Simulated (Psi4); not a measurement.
# SnH2O2 (SMILES [OH][Sn][OH]): HF/def2-SV(P) (core potential, sweep point 1)

What is the vertical ionisation energy of SnH2O2 at HF/def2-SV(P) (core potential, sweep point 1)? 

The calculation is run with Psi4 1.11.

### 1 The molecule

SnH2O2: 5 atoms, total charge 0, spin state singlet. As SMILES, `[OH][Sn][OH]`. The shape is that of a PBE0-D4/def2-TZVP optimisation. This is one conformer, not always the lowest.

Bond lengths: O1–Sn2 1.987 Å, Sn2–O3 1.966 Å, O1–H4 0.960 Å, O3–H5 0.964 Å. Angles: O1–Sn2–O3 91.9°, Sn2–O1–H4 116.9°, Sn2–O3–H5 111.9°.

### 2 The energy at HF/def2-SV(P) (core potential, sweep point 1)

Input file job.in:

```
memory 1600 mb

molecule mol {
  0 1
  O     -0.984300     0.177800    -0.613800
  Sn    -0.153700    -0.943900     0.800900
  O      1.561800     0.002900     0.636100
  H     -1.901200    -0.005600    -0.831400
  H      1.527200     0.695100    -0.033300
  symmetry c1
}

set {
  puream true
  scf_type pk
}

energy_value, wavefunction = energy('hf/def2-SV(P)', return_wfn=True)
```

Command:

```sh
$ psi4 -i job.in -o job.out -n 1
```

job.out:

```text
Psi4 1.11 release

   => Loading Basis Set <=

    Name: DEF2-SV(P)
    Role: ORBITAL
    Keyword: BASIS

    !!!  WARNING: ECP capability is in beta. Please check occupations closely.  !!!

         ---------------------------------------------------------
                                   SCF
                              RHF Reference
                        1 Threads,   1525 MiB Core
         ---------------------------------------------------------

  ==> Geometry <==

    Molecular point group: c1
    Full point group: C1

    Geometry (in Angstrom), charge = 0, multiplicity = 1:

       Center              X                  Y                   Z               Mass
    ------------   -----------------  -----------------  -----------------  -----------------
         O           -0.922127457982     0.889853557186    -1.234398614681    15.994914619570
         SN          -0.091527457982    -0.231846442814     0.180301385319   119.902201630000
         O            1.623972542018     0.714953557186     0.015501385319    15.994914619570
         H           -1.839027457982     0.706453557186    -1.451998614681     1.007825032230
         H            1.589372542018     1.407153557186    -0.653898614681     1.007825032230

  Running in c1 symmetry.

  Rotational constants: A =      0.32310  B =      0.23682  C =      0.13666 [cm^-1]
  Rotational constants: A =   9686.42745  B =   7099.68263  C =   4096.87298 [MHz]
  Nuclear repulsion =  127.037901285481269

  Charge       = 0
  Multiplicity = 1
  Electrons    = 40
  Nalpha       = 20
  Nbeta        = 20

  ==> Algorithm <==

  SCF Algorithm Type is PK.
  DIIS enabled.
  MOM disabled.
  Fractional occupation disabled.
  Guess Type is SAD.
  Energy threshold   = 1.00e-06
  Density threshold  = 1.00e-06
  Integral threshold = 1.00e-12

  ==> Primary Basis <==

  Basis Set: DEF2-SV(P)
    Blend: DEF2-SV(P)
    Number of shells: 26
    Number of basis functions: 58
    Number of Cartesian functions: 62
    Spherical Harmonics?: true
    Max angular momentum: 2

  Core potential: DEF2-SV(P)
    Number of shells: 4
    Number of ECP primitives: 18
    Number of ECP core electrons: 28
    Max angular momentum: 3

  ==> Integral Setup <==

  Using in-core PK algorithm.
   Calculation information:
      Number of atoms:                   5
      Number of AO shells:              26
      Number of primitives:             55
      Number of atomic orbitals:        62
      Number of basis functions:        58

      Integral cutoff                 1.00e-12
      Number of threads:                 1

  Performing in-core PK
  Using 2929232 doubles for integral storage.
  We computed 59563 shell quartets total.
  Whereas there are 61776 unique shell quartets.

  ==> DiskJK: Disk-Based J/K Matrices <==

    J tasked:                  Yes
    K tasked:                  Yes
    wK tasked:                  No
    Memory [MiB]:             1144
    Schwarz Cutoff:          1E-12

  Minimum eigenvalue in the overlap matrix is 3.9245385549E-02.
  Reciprocal condition number of the overlap matrix is 9.9733686129E-03.
    Using symmetric orthogonalization.

  ==> Pre-Iterations <==

  SCF Guess: Superposition of Atomic Densities via on-the-fly atomic UHF (no occupation information).

   -------------------------
    Irrep   Nso     Nmo
   -------------------------
     A         58      58
   -------------------------
    Total      58      58
   -------------------------

  ==> Iterations <==

                        Total Energy        Delta E     RMS |[F,P]|

   @RHF iter SAD:  -361.67228989693587   -3.61672e+02   0.00000e+00
   @RHF iter   1:  -363.90610915272953   -2.23382e+00   1.23803e-02 DIIS/ADIIS
   @RHF iter   2:  -364.02329648406231   -1.17187e-01   9.27306e-03 DIIS/ADIIS
   @RHF iter   3:  -364.12997906451812   -1.06683e-01   6.98960e-04 DIIS/ADIIS
   @RHF iter   4:  -364.13110233323164   -1.12327e-03   1.96685e-04 DIIS/ADIIS
   @RHF iter   5:  -364.13123319100976   -1.30858e-04   4.02796e-05 DIIS
   @RHF iter   6:  -364.13124231007072   -9.11906e-06   1.15752e-05 DIIS
   @RHF iter   7:  -364.13124330618399   -9.96113e-07   3.09352e-06 DIIS
   @RHF iter   8:  -364.13124337374450   -6.75605e-08   1.06288e-06 DIIS
   @RHF iter   9:  -364.13124337856988   -4.82538e-09   5.18191e-07 DIIS
  Energy and wave function converged.

  ==> Post-Iterations <==

    Orbital Energies [Eh]
    ---------------------

    Doubly Occupied:

       1A    -20.521153     2A    -20.516199     3A     -5.875720
       4A     -4.068518     5A     -4.062915     6A     -4.058654
       7A     -1.356671     8A     -1.348203     9A     -1.333803
      10A     -1.328828    11A     -1.322674    12A     -1.257665
      13A     -1.223043    14A     -0.675937    15A     -0.630947
      16A     -0.537630    17A     -0.487637    18A     -0.484268
      19A     -0.460909    20A     -0.363380

    Virtual:

      21A      0.031837    22A      0.099685    23A      0.150169
      24A      0.229892    25A      0.263818    26A      0.302056
      27A      0.364914    28A      0.433305    29A      0.453590
      30A      0.544936    31A      0.549859    32A      0.569498
      33A      0.658385    34A      0.788706    35A      0.936525
      36A      0.980000    37A      1.283454    38A      1.292085
      39A      1.330835    40A      1.333278    41A      1.474007
      42A      1.533243    43A      1.621731    44A      1.675576
      45A      2.970608    46A      2.975441    47A      2.977970
      48A      3.035727    49A      3.047904    50A      3.057604
      51A      3.177086    52A      3.183382    53A      3.435001
      54A      3.447257    55A     14.922497    56A     15.481113
      57A     15.682277    58A     52.409698

    Final Occupation by Irrep:
              A
    DOCC [    20 ]
    NA   [    20 ]
    NB   [    20 ]

  @RHF Final Energy:  -364.13124337856988

   => Energetics <=

    Nuclear Repulsion Energy =            127.0379012854812686
    One-Electron Energy =                -838.5087447742463382
    Two-Electron Energy =                 347.3396001101951356
    Total Energy =                       -364.1312433785698772

Computation Completed

Properties will be evaluated at   0.000000,   0.000000,   0.000000 [a0]

Properties computed using the SCF density matrix

 Multipole Moments:

 ------------------------------------------------------------------------------------
     Multipole            Electronic (a.u.)      Nuclear  (a.u.)        Total (a.u.)
 ------------------------------------------------------------------------------------

 L = 1.  Multiply by 2.5417464519 to convert [e a0] to [Debye]
 Dipole X            :         -7.3228056            6.3334203           -0.9893853
 Dipole Y            :        -19.1554188           18.6165279           -0.5388910
 Dipole Z            :         14.9987536          -14.9107793            0.0879743
 Magnitude           :                                                    1.1300558

 ------------------------------------------------------------------------------------

	total time  =          1 seconds =       0.02 minutes

    Psi4 run time: 0:00:01.08
```

Wall time 2.2 s (1 thread of Intel Xeon at 2.60GHz (Ice Lake), shared host); peak memory 0.21 GiB.

### 3 The doublet cation

Input file job.in:

```
memory 1600 MB

molecule molecule1 {
  1 2
  O     -0.984300     0.177800    -0.613800
  Sn    -0.153700    -0.943900     0.800900
  O      1.561800     0.002900     0.636100
  H     -1.901200    -0.005600    -0.831400
  H      1.527200     0.695100    -0.033300
  symmetry c1
}

set {
  reference uhf
  puream    true
  scf_type  pk
  maxiter   100
}

e_tot = energy('scf/def2-SV(P)')
```

Command:

```sh
$ psi4 -i job.in -o job.out -n 1
```

job.out:

```text
Psi4 1.11 release

   => Loading Basis Set <=

    Name: DEF2-SV(P)
    Role: ORBITAL
    Keyword: BASIS

    !!!  WARNING: ECP capability is in beta. Please check occupations closely.  !!!

         ---------------------------------------------------------
                                   SCF
                              UHF Reference
                        1 Threads,   1525 MiB Core
         ---------------------------------------------------------

  ==> Geometry <==

    Molecular point group: c1
    Full point group: C1

    Geometry (in Angstrom), charge = 1, multiplicity = 2:

       Center              X                  Y                   Z               Mass
    ------------   -----------------  -----------------  -----------------  -----------------
         O           -0.922127457982     0.889853557186    -1.234398614681    15.994914619570
         SN          -0.091527457982    -0.231846442814     0.180301385319   119.902201630000
         O            1.623972542018     0.714953557186     0.015501385319    15.994914619570
         H           -1.839027457982     0.706453557186    -1.451998614681     1.007825032230
         H            1.589372542018     1.407153557186    -0.653898614681     1.007825032230

  Running in c1 symmetry.

  Rotational constants: A =      0.32310  B =      0.23682  C =      0.13666 [cm^-1]
  Rotational constants: A =   9686.42745  B =   7099.68263  C =   4096.87298 [MHz]
  Nuclear repulsion =  127.037901285481269

  Charge       = 1
  Multiplicity = 2
  Electrons    = 39
  Nalpha       = 20
  Nbeta        = 19

  ==> Algorithm <==

  SCF Algorithm Type is PK.
  DIIS enabled.
  MOM disabled.
  Fractional occupation disabled.
  Guess Type is SAD.
  Energy threshold   = 1.00e-06
  Density threshold  = 1.00e-06
  Integral threshold = 1.00e-12

  ==> Primary Basis <==

  Basis Set: DEF2-SV(P)
    Blend: DEF2-SV(P)
    Number of shells: 26
    Number of basis functions: 58
    Number of Cartesian functions: 62
    Spherical Harmonics?: true
    Max angular momentum: 2

  Core potential: DEF2-SV(P)
    Number of shells: 4
    Number of ECP primitives: 18
    Number of ECP core electrons: 28
    Max angular momentum: 3

  ==> Integral Setup <==

  Using in-core PK algorithm.
   Calculation information:
      Number of atoms:                   5
      Number of AO shells:              26
      Number of primitives:             55
      Number of atomic orbitals:        62
      Number of basis functions:        58

      Integral cutoff                 1.00e-12
      Number of threads:                 1

  Performing in-core PK
  Using 2929232 doubles for integral storage.
  We computed 59563 shell quartets total.
  Whereas there are 61776 unique shell quartets.

  ==> DiskJK: Disk-Based J/K Matrices <==

    J tasked:                  Yes
    K tasked:                  Yes
    wK tasked:                  No
    Memory [MiB]:             1144
    Schwarz Cutoff:          1E-12

  Minimum eigenvalue in the overlap matrix is 3.9245385549E-02.
  Reciprocal condition number of the overlap matrix is 9.9733686129E-03.
    Using symmetric orthogonalization.

  ==> Pre-Iterations <==

  SCF Guess: Superposition of Atomic Densities via on-the-fly atomic UHF (no occupation information).

   -------------------------
    Irrep   Nso     Nmo
   -------------------------
     A         58      58
   -------------------------
    Total      58      58
   -------------------------

  ==> Iterations <==

                        Total Energy        Delta E     RMS |[F,P]|

   @UHF iter SAD:  -361.67228989693587   -3.61672e+02   0.00000e+00
   @UHF iter   1:  -363.54360846637638   -1.87132e+00   1.18961e-02 DIIS/ADIIS
   @UHF iter   2:  -363.64707434893245   -1.03466e-01   1.04872e-02 DIIS/ADIIS
   @UHF iter   3:  -363.78996374137063   -1.42889e-01   9.24668e-04 DIIS/ADIIS
   @UHF iter   4:  -363.79422700542455   -4.26326e-03   5.24995e-04 DIIS/ADIIS
   @UHF iter   5:  -363.79581718239899   -1.59018e-03   3.48724e-04 DIIS/ADIIS
   @UHF iter   6:  -363.79686329556034   -1.04611e-03   2.84075e-04 DIIS/ADIIS
   @UHF iter   7:  -363.79824186661290   -1.37857e-03   2.06319e-04 DIIS/ADIIS
   @UHF iter   8:  -363.79923891296482   -9.97046e-04   1.70552e-04 DIIS/ADIIS
   @UHF iter   9:  -363.79994958684847   -7.10674e-04   1.49465e-04 DIIS/ADIIS
   @UHF iter  10:  -363.80069778921120   -7.48202e-04   1.27096e-04 DIIS/ADIIS
   @UHF iter  11:  -363.80175193300283   -1.05414e-03   8.13784e-05 DIIS
   @UHF iter  12:  -363.80166575367360    8.61793e-05   6.04818e-05 DIIS
   @UHF iter  13:  -363.80178576985986   -1.20016e-04   6.27524e-05 DIIS
   @UHF iter  14:  -363.80181328501538   -2.75152e-05   2.18624e-05 DIIS
   @UHF iter  15:  -363.80181459543286   -1.31042e-06   1.79223e-05 DIIS
   @UHF iter  16:  -363.80181597579963   -1.38037e-06   1.09477e-05 DIIS
   @UHF iter  17:  -363.80181706829052   -1.09249e-06   2.92794e-06 DIIS
   @UHF iter  18:  -363.80181712741603   -5.91255e-08   1.34649e-06 DIIS
   @UHF iter  19:  -363.80181714578839   -1.83724e-08   7.47063e-07 DIIS
  Energy and wave function converged.

  ==> Post-Iterations <==

   @Spin Contamination Metric:   8.465721940E-02
   @S^2 Expected:                7.500000000E-01
   @S^2 Observed:                8.346572194E-01
   @S   Expected:                5.000000000E-01
   @S   Observed:                5.000000000E-01

    Orbital Energies [Eh]
    ---------------------

    Alpha Occupied:

       1A    -20.873401     2A    -20.741923     3A     -6.158324
       4A     -4.349287     5A     -4.347583     6A     -4.339738
       7A     -1.662640     8A     -1.622546     9A     -1.615642
      10A     -1.608836    11A     -1.606304    12A     -1.580450
      13A     -1.462680    14A     -0.982560    15A     -0.906068
      16A     -0.860817    17A     -0.815300    18A     -0.733062
      19A     -0.684004    20A     -0.651627

    Alpha Virtual:

      21A     -0.199897    22A     -0.130474    23A     -0.069837
      24A      0.009177    25A      0.068285    26A      0.092141
      27A      0.146988    28A      0.196893    29A      0.219191
      30A      0.286746    31A      0.305970    32A      0.308284
      33A      0.408213    34A      0.528367    35A      0.683925
      36A      0.755303    37A      0.979490    38A      1.002155
      39A      1.104956    40A      1.113671    41A      1.217092
      42A      1.294047    43A      1.326285    44A      1.448011
      45A      2.642308    46A      2.648049    47A      2.679612
      48A      2.760259    49A      2.764181    50A      2.831544
      51A      2.865986    52A      2.952628    53A      3.110705
      54A      3.227315    55A     14.645528    56A     15.196099
      57A     15.406921    58A     52.128658

    Beta Occupied:

       1A    -20.844119     2A    -20.739336     3A     -6.154798
       4A     -4.347376     5A     -4.344890     6A     -4.337718
       7A     -1.630964     8A     -1.619433     9A     -1.613626
      10A     -1.606764    11A     -1.603587    12A     -1.510772
      13A     -1.452629    14A     -0.952524    15A     -0.851388
      16A     -0.782182    17A     -0.738072    18A     -0.683091
      19A     -0.646773

    Beta Virtual:

      20A     -0.282951    21A     -0.179443    22A     -0.088663
      23A     -0.048929    24A      0.023200    25A      0.078136
      26A      0.103394    27A      0.151941    28A      0.214211
      29A      0.229619    30A      0.297848    31A      0.316053
      32A      0.336443    33A      0.422585    34A      0.541697
      35A      0.699063    36A      0.760235    37A      1.019555
      38A      1.065110    39A      1.115280    40A      1.117855
      41A      1.227055    42A      1.308926    43A      1.365681
      44A      1.455710    45A      2.664525    46A      2.717440
      47A      2.750219    48A      2.771717    49A      2.800271
      50A      2.836634    51A      2.909317    52A      2.959483
      53A      3.140204    54A      3.230732    55A     14.648372
      56A     15.205907    57A     15.405900    58A     52.130088

    Final Occupation by Irrep:
              A
    DOCC [    19 ]
    SOCC [     1 ]
    NA   [    20 ]
    NB   [    19 ]

  @UHF Final Energy:  -363.80181714578839

   => Energetics <=

    Nuclear Repulsion Energy =            127.0379012854812686
    One-Electron Energy =                -827.6166403492725294
    Two-Electron Energy =                 336.7769219180029268
    Total Energy =                       -363.8018171457883909

  UHF NO Occupations:
  HONO-2 :   18  A 1.9991982
  HONO-1 :   19  A 1.9590992
  HONO-0 :   20  A 1.0000000
  LUNO+0 :   21  A 0.0409008
  LUNO+1 :   22  A 0.0008018
  LUNO+2 :   23  A 0.0005214
  LUNO+3 :   24  A 0.0004952

Computation Completed

Properties will be evaluated at   0.000000,   0.000000,   0.000000 [a0]

Properties computed using the SCF density matrix

 Multipole Moments:

 ------------------------------------------------------------------------------------
     Multipole            Electronic (a.u.)      Nuclear  (a.u.)        Total (a.u.)
 ------------------------------------------------------------------------------------

 L = 1.  Multiply by 2.5417464519 to convert [e a0] to [Debye]
 Dipole X            :         -7.9223275            6.3334203           -1.5889072
 Dipole Y            :        -19.0616895           18.6165279           -0.4451616
 Dipole Z            :         14.6547045          -14.9107793           -0.2560747
 Magnitude           :                                                    1.6698411

 ------------------------------------------------------------------------------------

	total time  =          1 seconds =       0.02 minutes

    Psi4 run time: 0:00:01.61
```

Wall time 2.8 s (1 thread of Intel Xeon at 2.60GHz (Ice Lake), shared host); peak memory 0.21 GiB.

### 4 What came out

Level: HF/def2-SV(P) (core potential, sweep point 1).

```
                                          quantity          value
                      singlet SnH2O2: total energy  -364.13124 Eh
                     singlet SnH2O2: dipole moment         2.87 D
                       singlet SnH2O2: HOMO energy       -9.89 eV
                       singlet SnH2O2: LUMO energy        0.87 eV
                     singlet SnH2O2: HOMO–LUMO gap       10.75 eV
                      doublet cation: total energy  -363.80182 Eh
doublet cation: HOMO energy (highest over α and β)      -17.60 eV
 doublet cation: LUMO energy (lowest over α and β)       -7.70 eV
                              doublet cation: ⟨S²⟩          0.835
vertical ionisation energy (to the doublet cation)       8.964 eV
```

In words: The vertical ionisation energy comes to 8.96 eV (207 kcal/mol). −ε(HOMO) before ionisation, 9.89 eV, is 0.92 eV above this ionisation energy.
